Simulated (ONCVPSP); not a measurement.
# Pseudopotential generation for bismuth: ONCV, LDA (Perdew-Wang 92)

Do these settings give a usable potential? It is generated, then checked for transferability, scattering, ghosts and hardness.

Program: ONCVPSP 4.0.1. Reference atom: LDA (Perdew-Wang 92), scalar-relativistic, spherical and spin-unpolarised. All values are calculated.

## (1) The atom and the settings

Typed settings, in words:

* element: bismuth (Bi, Z = 83)
* type: optimised norm-conserving Vanderbilt (ONCV)
* frozen core: [Kr] 4d10 4f14
* valence charge: 23
* reference configuration: 5s2 5p6 5d10 6s2 6p3
* partial waves: 5s+6s: rc 1.45 bohr, ncon 4, nbas 7, qcut 6.3 1/bohr, 3 projectors, debl 1.6 Ha; 5p+6p: rc 1.65 bohr, ncon 4, nbas 7, qcut 7 1/bohr, 2 projectors; 5d: rc 1.20 bohr, ncon 4, nbas 8, qcut 8.2 1/bohr, 2 projectors, debl 1.3 Ha
* local potential: polynomial inside 1.15 bohr (lpopt 5, dvloc0 4 Ha)
* core correction: Teter function fitted to the true core (icmod 2), fcfact 0.45

The nodes and maxima of the atom's own shells, from an earlier all-electron run, set the scale for the radii.

All-electron outer shells of the reference configuration (LDA (PZ), scalar-relativistic, ld1.x):

```json
{"shell": "4d", "level (eV)": "-429.90", "outermost node (bohr)": "0.19", "outermost maximum (bohr)": "0.38"}
{"shell": "5s", "level (eV)": "-158.02", "outermost node (bohr)": "0.44", "outermost maximum (bohr)": "0.77"}
{"shell": "4f", "level (eV)": "-152.95", "outermost node (bohr)": "–", "outermost maximum (bohr)": "0.34"}
{"shell": "5p", "level (eV)": "-95.96", "outermost node (bohr)": "0.48", "outermost maximum (bohr)": "0.86"}
{"shell": "5d", "level (eV)": "-27.18", "outermost node (bohr)": "0.51", "outermost maximum (bohr)": "1.03"}
{"shell": "6s", "level (eV)": "-14.76", "outermost node (bohr)": "0.98", "outermost maximum (bohr)": "1.86"}
{"shell": "6p", "level (eV)": "-4.77", "outermost node (bohr)": "1.14", "outermost maximum (bohr)": "2.44"}
```

## (2) Generating the potential

Contents of Bi.dat:

```
# ATOM AND REFERENCE CONFIGURATION
# atsym  z   nc   nv     iexc    psfile
  Bi 83.00   10    5  -001012      upf
#
#   n    l    f
    1    0    2.00
    2    0    2.00
    2    1    6.00
    3    0    2.00
    3    1    6.00
    3    2   10.00
    4    0    2.00
    4    1    6.00
    4    2   10.00
    4    3   14.00
    5    0    2.00
    5    1    6.00
    5    2   10.00
    6    0    2.00
    6    1    3.00
#
# PSEUDOPOTENTIAL AND OPTIMIZATION
# lmax
    2
#
#   l,   rc,      ep,       ncon, nbas, qcut
    0    1.45    0.00    4    7    6.30
    1    1.65    0.00    4    7    7.00
    2    1.20    0.00    4    8    8.20
#
# LOCAL POTENTIAL
# lloc, lpopt,  rc(5),   dvloc0
    4    5    1.15    4.00
#
# VANDERBILT-KLEINMAN-BYLANDER PROJECTORs
# l, nproj, debl
    0    3    1.60
    1    2    2.90
    2    2    1.30
#
# MODEL CORE CHARGE
# icmod, fcfact, rcfact
    2    0.45    1.20
#
# LOG DERIVATIVE ANALYSIS
# epsh1, epsh2, depsh
   -7.00    5.00    0.04
#
# OUTPUT GRID
# rlmax, drl
    6.00    0.01
#
# TEST CONFIGURATIONS
# ncnf
    4
# nvcnf
#   n    l    f
    5
    5    0    2.00
    5    1    6.00
    5    2   10.00
    6    0    2.00
    6    1    2.00
#
    5
    5    0    2.00
    5    1    6.00
    5    2   10.00
    6    0    2.00
    6    1    1.00
#
    5
    5    0    2.00
    5    1    6.00
    5    2   10.00
    6    0    2.00
    6    1    0.00
#
    5
    5    0    2.00
    5    1    6.00
    5    2    9.00
    6    0    2.00
    6    1    4.00
#
```

Launch:

```
oncvpsp.x < Bi.dat > Bi.out
```

Output in Bi.out (without the consistency checks and plot data):

```text
ONCVPSP  (Optimized Norm-Conservinng Vanderbilt PSeudopotential)
scalar-relativistic version 4.0.1

#   n    l    f        energy (Ha)
    1    0    2.00    -3.3301525E+03
    2    0    2.00    -5.9838156E+02
    2    1    6.00    -5.1195593E+02
    3    0    2.00    -1.4442886E+02
    3    1    6.00    -1.1974708E+02
    3    2   10.00    -9.4948255E+01
    4    0    2.00    -3.3121553E+01
    4    1    6.00    -2.5034508E+01
    4    2   10.00    -1.5798368E+01
    4    3   14.00    -5.6206749E+00
    5    0    2.00    -5.8074299E+00
    5    1    6.00    -3.5264709E+00
    5    2   10.00    -9.9915966E-01
    6    0    2.00    -5.4235648E-01
    6    1    3.00    -1.7524314E-01

Reference configufation results
  iterations    22
  all-electron total energy (Ha)   -2.15193107D+04

Begin loop to  construct optimized pseudo wave functions
and semi-local pseudopoentials for all angular momenta

   Wellstate for l =  0  n =  7
     eigenvalue =   1.0576
     asymptotic potential =   1.5576
     half-point radius =  3.1499

Calculating optimized projector #   1

 for l=   0

    Fraction of norm inside rc  0.978242
    Optimizing pswf for qcut=   6.30 a_B^-1,  ecut=  19.87 Ha
    Residual kinetic energy error=  1.02D-03 Ha

    Energy error per electron        Cutoff
         Ha          eV             Ha
         0.01000     0.27211        8.90
         0.00100     0.02721       20.31
         0.00010     0.00272       56.68
         0.00001     0.00027       81.06

Calculating optimized projector #   2

 for l=   0

    Fraction of norm inside rc  0.138100
    Optimizing pswf for qcut=   6.30 a_B^-1,  ecut=  19.87 Ha
    Residual kinetic energy error=  2.69D-03 Ha

    Energy error per electron        Cutoff
         Ha          eV             Ha
         0.01000     0.27211       13.25
         0.00100     0.02721       33.00
         0.00010     0.00272       73.64
         0.00001     0.00027       85.98

Calculating optimized projector #   3

 for l=   0

    Fraction of norm inside rc  0.094729
    Optimizing pswf for qcut=   6.30 a_B^-1,  ecut=  19.87 Ha
    Residual kinetic energy error=  3.09D-03 Ha

    Energy error per electron        Cutoff
         Ha          eV             Ha
         0.01000     0.27211       14.17
         0.00100     0.02721       24.14
         0.00010     0.00272       63.51
         0.00001     0.00027       82.95

Calculating optimized projector #   1

 for l=   1

    Fraction of norm inside rc  0.973201
    Optimizing pswf for qcut=   6.99 a_B^-1,  ecut=  24.43 Ha
    Residual kinetic energy error=  1.64D-05 Ha

    Energy error per electron        Cutoff
         Ha          eV             Ha
         0.01000     0.27211       15.75
         0.00100     0.02721       19.34
         0.00010     0.00272       22.22
         0.00001     0.00027       27.16

Calculating optimized projector #   2

 for l=   1

    Fraction of norm inside rc  0.073482
    Optimizing pswf for qcut=   6.99 a_B^-1,  ecut=  24.43 Ha
    Residual kinetic energy error=  1.38D-05 Ha

    Energy error per electron        Cutoff
         Ha          eV             Ha
         0.01000     0.27211       12.30
         0.00100     0.02721       16.22
         0.00010     0.00272       19.47
         0.00001     0.00027       36.68

   Wellstate for l =  2  n =  6
     eigenvalue =   0.3008
     asymptotic potential =   0.8008
     half-point radius =  5.3739

Calculating optimized projector #   1

 for l=   2

    Fraction of norm inside rc  0.527288
    Optimizing pswf for qcut=   8.19 a_B^-1,  ecut=  33.55 Ha
    Residual kinetic energy error=  1.36D-04 Ha

    Energy error per electron        Cutoff
         Ha          eV             Ha
         0.01000     0.27211       21.00
         0.00100     0.02721       25.78
         0.00010     0.00272       53.67
         0.00001     0.00027      154.22

Calculating optimized projector #   2

 for l=   2

    Fraction of norm inside rc  0.041370
    Optimizing pswf for qcut=   8.19 a_B^-1,  ecut=  33.55 Ha
    Residual kinetic energy error=  1.34D-05 Ha

    Energy error per electron        Cutoff
         Ha          eV             Ha
         0.01000     0.27211       15.98
         0.00100     0.02721       22.05
         0.00010     0.00272       26.70
         0.00001     0.00027       44.59

Construct Vanderbilt / Kleinmman-Bylander projectors

B matrix Hermiticity error, ll=   0
   1   2    1.4464E-03
   1   3   -1.5056E-03
   2   3    1.5270E-04

  Orthonormal projector coefficients -7.5565E+01  1.1125E+01  2.2746E+00

B matrix Hermiticity error, ll=   1
   1   2    5.4511E-04

  Orthonormal projector coefficients  5.6953E+00  7.0222E-01

B matrix Hermiticity error, ll=   2
   1   2    1.5558E-04

  Orthonormal projector coefficients  3.7624E+00  9.0494E-01

Model core correction analysis
  based on d2Exc/dn_idn_j

d2excae - all-electron derivatives

   -2.821431D-02   -2.492970D-02   -1.625804D-02   -2.690925D-03
   -1.281754D-03
   -2.492974D-02   -2.443850D-02   -1.866323D-02   -3.777470D-03
   -1.518864D-03
   -1.625809D-02   -1.866325D-02   -1.899430D-02   -8.725451D-03
   -3.799682D-03
   -2.690928D-03   -3.777428D-03   -8.725183D-03   -2.005215D-02
   -1.541363D-02
   -1.281766D-03   -1.518864D-03   -3.799563D-03   -1.541308D-02
   -1.911390D-02

d2excps - pseudofunction derivatives with no core correction

   -5.423767D-02   -3.659739D-02   -1.951518D-02   -5.976361D-03
   -2.272317D-03
   -3.659872D-02   -3.284143D-02   -2.238125D-02   -5.000966D-03
   -2.132418D-03
   -1.951554D-02   -2.238137D-02   -2.162821D-02   -9.008064D-03
   -4.007488D-03
   -5.977198D-03   -5.000965D-03   -9.007799D-03   -2.048431D-02
   -1.552163D-02
   -2.272486D-03   -2.132444D-03   -4.007370D-03   -1.552108D-02
   -1.916128D-02

rms 2nd derivative error    6.644371E-03

amplitude prefactor, scale prefactor
   12.7898    1.1447

d2excps - pseudofunction derivatives with core correction

   -2.553192D-02   -2.285738D-02   -1.518412D-02   -2.692046D-03
   -1.222607D-03
   -2.285734D-02   -2.406090D-02   -1.901473D-02   -3.675602D-03
   -1.518416D-03
   -1.518410D-02   -1.901473D-02   -2.008207D-02   -8.670343D-03
   -3.797863D-03
   -2.692038D-03   -3.675556D-03   -8.670076D-03   -2.007761D-02
   -1.541211D-02
   -1.222613D-03   -1.518415D-03   -3.797744D-03   -1.541157D-02
   -1.911550D-02

rms 2nd derivative error    8.876659E-04

Pseudoatom total energy -218.057465

Diagnostic tests using Vanderbilt-Kleinman-Bylander pseudopotentials
  1 or more projectors used as specified by nproj input data

   l    rcore       rmatch      e in        delta e   norm test  slope test

   0   1.4551507   1.4993322  -5.8074299   0.0000177   1.0003638   1.0003314
   0   1.4551507   1.4993322  -0.5423565   0.0000105   1.0000762   1.0000549
   0   1.4551507   1.4993322   1.0576435   0.0000666   1.0003784   1.0003784

   1   1.6598297   1.7102258  -3.5264709   0.0000087   1.0002648   1.0002533
   1   1.6598297   1.7102258  -0.1752431   0.0000074   1.0000567   1.0000401

   2   1.2016350   1.2381193  -0.9991597   0.0000104   1.0001928   1.0002448
   2   1.2016350   1.2381193   0.3008403   0.0000455   1.0004353   1.0004353

 Testing for bound ghosts
   n   l    E NL Schr. Eq   E Basis Diag.   E Cutoff

       0                      -41.555147    125.43  WARNING - GHOST(-)
   1   0       -5.807412       -5.807410    125.43
   2   0       -0.542346       -0.520899    125.43

   2   1       -3.526462       -3.526459     81.80
   3   1       -0.175236       -0.127157     81.80

   3   2       -0.999149       -0.995720    238.26

 Testing for highly-localized positive-energy ghosts
       l    <radius>/rc     E Basis Diag.   E Cutoff

       0        0.308602       27.909730    125.43  WARNING - GHOST(+)

Test configuration 0

   n   l     f        eae           eps        diff
   1   0  2.0000-3330.15245566
   2   0  2.0000 -598.38156257
   2   1  6.0000 -511.95593054
   3   0  2.0000 -144.42885564
   3   1  6.0000 -119.74708189
   3   2 10.0000  -94.94825476
   4   0  2.0000  -33.12155303
   4   1  6.0000  -25.03450823
   4   2 10.0000  -15.79836772
   4   3 14.0000   -5.62067486
   5   0  2.0000   -5.80742995   -5.80741228    1.77D-05
   5   1  6.0000   -3.52647088   -3.52646222    8.66D-06
   5   2 10.0000   -0.99915966   -0.99914924    1.04D-05
   6   0  2.0000   -0.54235648   -0.54234602    1.05D-05
   6   1  3.0000   -0.17524314   -0.17523577    7.36D-06

    Total energies and differences
      AE_ref= -2.15193107D+04  AE_tst= -2.15193107D+04  dif=  0.00D+00
      PS_ref= -2.18057465D+02  PS_tst= -2.18057465D+02  dif= -1.05D-12
      PSP excitation error=  1.05D-12

Test configuration 1

   n   l     f        eae           eps        diff
   1   0  2.0000-3330.45571486
   2   0  2.0000 -598.68382198
   2   1  6.0000 -512.25827829
   3   0  2.0000 -144.73086746
   3   1  6.0000 -120.04910291
   3   2 10.0000  -95.25023556
   4   0  2.0000  -33.42340993
   4   1  6.0000  -25.33634686
   4   2 10.0000  -16.10016945
   4   3 14.0000   -5.92243802
   5   0  2.0000   -6.10871166   -6.10905295   -3.41D-04
   5   1  6.0000   -3.82762216   -3.82778524   -1.63D-04
   5   2 10.0000   -1.29879103   -1.29878624    4.79D-06
   6   0  2.0000   -0.82506670   -0.82506831   -1.61D-06
   6   1  2.0000   -0.43042884   -0.43042407    4.78D-06

    Total energies and differences
      AE_ref= -2.15193107D+04  AE_tst= -2.15190113D+04  dif=  2.99D-01
      PS_ref= -2.18057465D+02  PS_tst= -2.17757906D+02  dif=  3.00D-01
      PSP excitation error= -1.31D-04

Test configuration 2

   n   l     f        eae           eps        diff
   1   0  2.0000-3330.80829073
   2   0  2.0000 -599.03446842
   2   1  6.0000 -512.60908759
   3   0  2.0000 -145.08096191
   3   1  6.0000 -120.39921226
   3   2 10.0000  -95.60028234
   4   0  2.0000  -33.77311502
   4   1  6.0000  -25.68600307
   4   2 10.0000  -16.44974295
   4   3 14.0000   -6.27191748
   5   0  2.0000   -6.45693788   -6.45814914   -1.21D-03
   5   1  6.0000   -4.17541226   -4.17596000   -5.48D-04
   5   2 10.0000   -1.64347395   -1.64347873   -4.77D-06
   6   0  2.0000   -1.14360653   -1.14366669   -6.02D-05
   6   1  1.0000   -0.71819985   -0.71821925   -1.94D-05

    Total energies and differences
      AE_ref= -2.15193107D+04  AE_tst= -2.15184395D+04  dif=  8.71D-01
      PS_ref= -2.18057465D+02  PS_tst= -2.17185828D+02  dif=  8.72D-01
      PSP excitation error= -4.09D-04

Test configuration 3

   n   l     f        eae           eps        diff
   1   0  2.0000-3331.20036166
   2   0  2.0000 -599.42357695
   2   1  6.0000 -512.99844150
   3   0  2.0000 -145.46915157
   3   1  6.0000 -120.78742265
   3   2 10.0000  -95.98841027
   4   0  2.0000  -34.16062510
   4   1  6.0000  -26.07342650
   4   2 10.0000  -16.83702985
   4   3 14.0000   -6.65904373
   5   0  2.0000   -6.84186917   -6.84456964   -2.70D-03
   5   1  6.0000   -4.55951036   -4.56070995   -1.20D-03
   5   2 10.0000   -2.02264980   -2.02268746   -3.77D-05
   6   0  2.0000   -1.48745456   -1.48765187   -1.97D-04

    Total energies and differences
      AE_ref= -2.15193107D+04  AE_tst= -2.15175682D+04  dif=  1.74D+00
      PS_ref= -2.18057465D+02  PS_tst= -2.16314040D+02  dif=  1.74D+00
      PSP excitation error= -8.86D-04

Test configuration 4

   n   l     f        eae           eps        diff
   1   0  2.0000-3330.37976441
   2   0  2.0000 -598.61650121
   2   1  6.0000 -512.19059159
   3   0  2.0000 -144.65931099
   3   1  6.0000 -119.97745637
   3   2 10.0000  -95.17984315
   4   0  2.0000  -33.34805883
   4   1  6.0000  -25.26056567
   4   2 10.0000  -16.02420236
   4   3 14.0000   -5.84553983
   5   0  2.0000   -6.01574293   -6.01286202    2.88D-03
   5   1  6.0000   -3.72271767   -3.72235618    3.61D-04
   5   2  9.0000   -1.16202078   -1.16203800   -1.72D-05
   6   0  2.0000   -0.61347128   -0.61311109    3.60D-04
   6   1  4.0000   -0.21152227   -0.21151506    7.21D-06

    Total energies and differences
      AE_ref= -2.15193107D+04  AE_tst= -2.15184237D+04  dif=  8.87D-01
      PS_ref= -2.18057465D+02  PS_tst= -2.17170179D+02  dif=  8.87D-01
      PSP excitation error= -3.33D-04
```

Run time: 3.7 s. Hardware: 1 thread, shared host.

All-electron and pseudo partial waves u(r) = r·R(r), from the program's wave files:

| r (bohr) | 5p AE | 5p PS |
| --- | --- | --- |
| 0.082 | 0.1827 | 0.0290 |
| 0.165 | 0.2865 | 0.1140 |
| 0.248 | -0.4402 | 0.2452 |
| 0.330 | -0.6712 | 0.4057 |
| 0.413 | -0.3770 | 0.5820 |
| 0.495 | 0.1146 | 0.7522 |
| 0.578 | 0.5855 | 0.9042 |
| 0.660 | 0.9270 | 1.0216 |
| 0.742 | 1.1298 | 1.0986 |
| 0.825 | 1.2141 | 1.1321 |
| 0.908 | 1.2092 | 1.1230 |
| 0.990 | 1.1464 | 1.0774 |
| 1.072 | 1.0505 | 1.0039 |
| 1.155 | 0.9376 | 0.9105 |
| 1.238 | 0.8211 | 0.8075 |
| 1.320 | 0.7100 | 0.7041 |
| 1.402 | 0.6070 | 0.6050 |
| 1.485 | 0.5134 | 0.5128 |
| 1.568 | 0.4310 | 0.4308 |
| 1.650 | 0.3604 | 0.3603 |
| 1.733 | 0.2993 | 0.2992 |
| 1.815 | 0.2481 | 0.2480 |
| 1.898 | 0.2045 | 0.2044 |
| 1.980 | 0.1684 | 0.1684 |
| 2.062 | 0.1384 | 0.1384 |
| 2.145 | 0.1132 | 0.1132 |

Densities times 4π (e/bohr³); a dash where the program caps the true core:

| r (bohr) | pseudo valence | true core | model core |
| --- | --- | --- | --- |
| 0.082 | 14.79 | – | 392.5 |
| 0.248 | 19.67 | – | 299.2 |
| 0.413 | 26.55 | – | 171.7 |
| 0.578 | 31.02 | 112 | 71.58 |
| 0.742 | 29.72 | 20.96 | 20.37 |
| 0.908 | 23.36 | 3.983 | 3.274 |
| 1.072 | 15.51 | 0.8398 | 0.1853 |
| 1.238 | 9.149 | 0.1876 | 0.002139 |
| 1.402 | 5.314 | 0.04533 | 0.006386 |
| 1.568 | 3.171 | 0.01121 | 0.0001516 |
| 1.733 | 2.003 | 0.002879 | 0.0003726 |
| 1.898 | 1.336 | 0.0007594 | 0.0001092 |
| 2.062 | 0.9325 | 0.0002058 | 1.339e-05 |

## (3) Transferability, from the output's test configurations

Energies count from the reference configuration 5s2 5p6 5d10 6s2 6p3; the error is all-electron less pseudo.

| valence configuration | charge | ΔE all-electron (eV) | error AE − PS (meV) |
| --- | --- | --- | --- |
| 5s2 5p6 5d10 6s2 6p2 | +1 | 8.148 | -3.6 |
| 5s2 5p6 5d10 6s2 6p1 | +2 | 23.707 | -11 |
| 5s2 5p6 5d10 6s2 6p0 | +3 | 47.417 | -24 |
| 5s2 5p6 5d9 6s2 6p4 | 0 | 24.135 | -9.1 |

## (4) Logarithmic derivatives

Taken from the files of the generation run. The phase is arctan(r·R′/R) of the radial function R, unwrapped, with energies in Ha. A pole is an energy at which the radial function vanishes at the test radius. The pseudo phase is shifted by a multiple of π to meet the all-electron one at the reference energy. Levels narrower than the energy grid can be missing from the poles. The last column is the largest difference on the grid between −0.5 and +0.5 Ha.

| channel | radius (bohr) | reference (Ha) | poles AE | poles PS | window around the reference with phases within 0.05 rad (Ha) | largest difference near zero (rad) |
| --- | --- | --- | --- | --- | --- | --- |
| s | 1.47 | -0.54 | -5.47 | -5.47 | the whole range | 0.000 |
| p | 1.68 | -0.18 | -3.25 | -3.25 | the whole range | 0.000 |
| d | 1.22 | -1.00 | 2.97 | 2.97 | the whole range | 0.000 |

Phases (rad) along the scan:

| E (Ha) | p AE | p PS | s AE | s PS |
| --- | --- | --- | --- | --- |
| -6.96 | 1.341 | 1.341 | 1.076 | 1.076 |
| -6.32 | 1.316 | 1.316 | 0.148 | 0.148 |
| -5.68 | 1.280 | 1.280 | -1.473 | -1.473 |
| -5.04 | 1.215 | 1.215 | -1.676 | -1.676 |
| -4.40 | 1.033 | 1.032 | -1.760 | -1.760 |
| -3.76 | -0.806 | -0.806 | -1.823 | -1.823 |
| -3.12 | -1.623 | -1.623 | -1.887 | -1.887 |
| -2.48 | -1.764 | -1.764 | -1.964 | -1.964 |
| -1.84 | -1.859 | -1.859 | -2.074 | -2.074 |
| -1.20 | -1.967 | -1.967 | -2.252 | -2.252 |
| -0.56 | -2.139 | -2.139 | -2.578 | -2.578 |
| 0.08 | -2.490 | -2.490 | -3.153 | -3.153 |
| 0.72 | -3.236 | -3.237 | -3.765 | -3.765 |
| 1.36 | -3.958 | -3.960 | -4.131 | -4.131 |
| 2.00 | -4.290 | -4.291 | -4.326 | -4.326 |
| 2.64 | -4.448 | -4.450 | -4.441 | -4.441 |
| 3.28 | -4.539 | -4.541 | -4.516 | -4.516 |
| 3.92 | -4.599 | -4.602 | -4.569 | -4.569 |
| 4.56 | -4.643 | -4.647 | -4.609 | -4.609 |

## (5) Plane-wave cutoff and ghosts

Read off the output, the cutoffs (Ha) at which the residual kinetic energy of the hardest occupied pseudo-wave falls to 1 and 0.1 mHa per electron: 33 Ha and 74 Ha.

The program's own ghost test: GHOST(-) flagged for s at -1130.8 eV; GHOST(+) flagged for s at 759.5 eV.

Cutoff (Ha) at which the first wave of each channel reaches a given error (Ha per electron):

| error | s | p | d |
| --- | --- | --- | --- |
| 1.0e-02 | 8.9 | 15.7 | 21.0 |
| 3.2e-03 | 15.9 | 17.7 | 23.5 |
| 1.0e-03 | 20.3 | 19.3 | 25.8 |
| 3.2e-04 | 47.5 | 21.0 | 28.2 |
| 1.0e-04 | 56.7 | 22.2 | 53.7 |
| 3.2e-05 | 63.0 | 23.6 | 131.3 |
| 1.0e-05 | 81.1 | 27.2 | 154.2 |

## (6) Outcome

| quantity | value |
| --- | --- |
| cutoffs for 1 and 0.1 mHa per electron, occupied waves | 33 Ha and 74 Ha |
| bound ghosts | s at -1130.77 eV |
| GHOST(+) flags | s at 759 eV |
| largest test error (AE − PS) | -24 meV, for 5s2 5p6 5d10 6s2 6p0 |
| largest phase difference near zero energy, channels read | 0.000 rad |
| rms error of d²Exc/dn², without and with the model core | 6.64 and 0.89 mHa |

What this shows: It has a bound ghost (s), a state that the atom doesn't have, and that rules the file out. By total energies transferability is good: the largest error is 24 meV on 47.4 eV, for 5s2 5p6 5d10 6s2 6p0. Atomic tests can pass in spite of a ghost, since they solve only for the levels asked. The potential is of middling hardness: the looser tolerance needs 33 Ha. At the looser tolerance the 6s wave is the slowest; 5d needs 26 Ha. Near zero energy the phases of the channels with partial waves agree within 0.001 rad. The program also flags highly localised states, GHOST(+) (s). Note that the frozen 4f shell (-153 eV) lies hardly deeper, if at all, than the valence 5s shell (-158 eV). These are tests on the free atom; a crystal test is still owed.
